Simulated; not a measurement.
# LC-wPBE/SBKJC-VDZ (core potential) run of TaClF4 (SMILES [F][Ta]([F])([F])([F])[Cl])

Aim: the energy change on altering one bond length of TaClF4 at LC-wPBE/SBKJC-VDZ (core potential), from 2 runs. 

Program for the calculation: unnamed code.

2 further runs of the same task are left out: 1 that didn't finish, 1 set aside as unsound or not needed.

## Step 1: The structure to begin with

The species is TaClF4 (6 atoms), meant as a singlet with charge 0. SMILES: `[F][Ta]([F])([F])([F])[Cl]`. Geometry: relaxed at PBE0-D4/def2-TZVP.

Bond lengths: F1–Ta2 1.845 Å, Ta2–F3 1.874 Å, Ta2–F4 1.845 Å, Ta2–F5 1.844 Å, Ta2–Cl6 2.320 Å. Angles: F1–Ta2–F3 88.9°, F1–Ta2–F4 120.2°, F1–Ta2–F5 119.9°, F1–Ta2–Cl6 91.1°, F3–Ta2–F4 88.9°, F3–Ta2–F5 89.0°, F3–Ta2–Cl6 179.8°, F4–Ta2–F5 119.9°, F4–Ta2–Cl6 91.0°, F5–Ta2–Cl6 91.2°.

## Step 2: A single-point energy at LC-wPBE/SBKJC-VDZ (core potential)

File job.yaml:

```yaml
crystal:
  periodic: [false, false, false]
  atoms:
    - {symbol: F, position_ang: [-1.519000, -0.020400, -1.047800]}
    - {symbol: Ta, position_ang: [-0.021400, -0.043200, 0.029300]}
    - {symbol: F, position_ang: [-0.955700, -1.124000, 1.242600]}
    - {symbol: F, position_ang: [1.228600, -1.388300, -0.149500]}
    - {symbol: F, position_ang: [0.174400, 1.222500, 1.356600]}
    - {symbol: Cl, position_ang: [1.135100, 1.289300, -1.477500]}
basis:
  gaussian: {orbitals: SBKJC-VDZ.json}
magnetization: {spin_polarized: false, initial_magnetization: 0}
hamiltonian: {xc: {name: LC-wPBE}, pseudopotentials: {relativity: none}}
```

The basis set SBKJC-VDZ is read from a file made from the Basis Set Exchange's data (not shown).

Started as:

```console
dft run job.yaml --threads 1 --pin off --max-ram 2610MiB --events-out events.jsonl --progress --plain --runs-dir runs
```

Log:

```text
Warning: RAYON_NUM_THREADS=1 ignored (pool sized by the plan → 1); use --threads N
Functional definition: LC-wPBE
  name "LC-wPBE"
  parameter omega = 0.4/bohr
  exchange = pbe_x_sr(omega) + exact_x_lr(omega)
  correlation = pbe_c
834 factors; their error is unknown
342 factors; integrals over basis functions are off by at most 3.4e-5 eV
mean field evaluation 1: about -4608.6047 eV, gradient 6.4e1 eV
mean field evaluation 2: about -4594.4209 eV, gradient 1.2e2 eV
mean field evaluation 4: about -4618.7105 eV, gradient 2.8e0 eV
mean field evaluation 8: about -4618.7245 eV, gradient 5.0e-2 eV
mean field evaluation 16: about -4618.6917 eV, gradient 3.3e-5 eV
mean field -4618.69166039 eV, -169.7337878575 hartree, gradient 3.3e-5 eV, S^2 0.000000; 0 other end points of the search recorded, 0 dependent functions left out
reference -4618.69166040 eV, -169.7337878580 hartree; 24, 24 occupied and 47, 47 virtual orbitals, 834 factors
Total energy: -4618.69166040 eV, -169.7337878580 hartree
```

Wall time 4.8 s (1 thread of Intel Xeon at 2.50GHz (Skylake/Cascade Lake), shared host); peak memory 0.14 GiB.

## Step 3: The distorted shape

File job.yaml:

```yaml
crystal:
  periodic: [false, false, false]
  atoms:
    - {symbol: F, position_ang: [-1.403344, 0.112857, -1.198488]}
    - {symbol: Ta, position_ang: [0.094256, 0.090057, -0.121388]}
    - {symbol: F, position_ang: [-0.840044, -0.990743, 1.091912]}
    - {symbol: F, position_ang: [1.344256, -1.255043, -0.300188]}
    - {symbol: F, position_ang: [0.290056, 1.355757, 1.205912]}
    - {symbol: Cl, position_ang: [1.135100, 1.289300, -1.477500]}
basis:
  gaussian: {orbitals: SBKJC-VDZ.json}
magnetization: {spin_polarized: false, initial_magnetization: 0}
hamiltonian: {xc: {name: LC-wPBE}, pseudopotentials: {relativity: none}}
```

The basis set SBKJC-VDZ is read from a file made from the Basis Set Exchange's data (not shown).

Started as:

```console
dft run job.yaml --threads 1 --pin off --max-ram 2610MiB --events-out events.jsonl --progress --plain --runs-dir runs
```

Log:

```text
Warning: RAYON_NUM_THREADS=1 ignored (pool sized by the plan → 1); use --threads N
[... 5 set-up lines as earlier in the session ...]
834 factors; their error is unknown
342 factors; integrals over basis functions are off by at most 2.4e-5 eV
mean field evaluation 1: about -4608.3227 eV, gradient 6.4e1 eV
mean field evaluation 2: about -4596.7163 eV, gradient 1.1e2 eV
mean field evaluation 4: about -4617.9087 eV, gradient 3.1e0 eV
mean field evaluation 8: about -4617.9268 eV, gradient 4.8e-2 eV
mean field evaluation 16: about -4617.8940 eV, gradient 3.1e-5 eV
mean field -4617.89404868 eV, -169.7044761682 hartree, gradient 3.1e-5 eV, S^2 0.000000; 0 other end points of the search recorded, 0 dependent functions left out
reference -4617.89404870 eV, -169.7044761687 hartree; 24, 24 occupied and 47, 47 virtual orbitals, 834 factors
Total energy: -4617.89404870 eV, -169.7044761687 hartree
```

Wall time 4.8 s (1 thread of Intel Xeon at 2.50GHz (Skylake/Cascade Lake), shared host); peak memory 0.14 GiB.

## Step 4: Summary of results

Level: LC-wPBE/SBKJC-VDZ (core potential).

| quantity | value |
| --- | --- |
| first shape: total energy | -169.73379 Eh |
| distorted shape: total energy | -169.70448 Eh |
| energy change with the Ta2–Cl6 bond shortened from 2.320 to 2.088 Å | 0.798 eV |

**Reading.** With the Ta2–Cl6 bond shortened from 2.320 to 2.088 Å the energy rises by 0.80 eV (18.4 kcal/mol). The first shape isn't relaxed at this level, so the change isn't measured from a minimum.
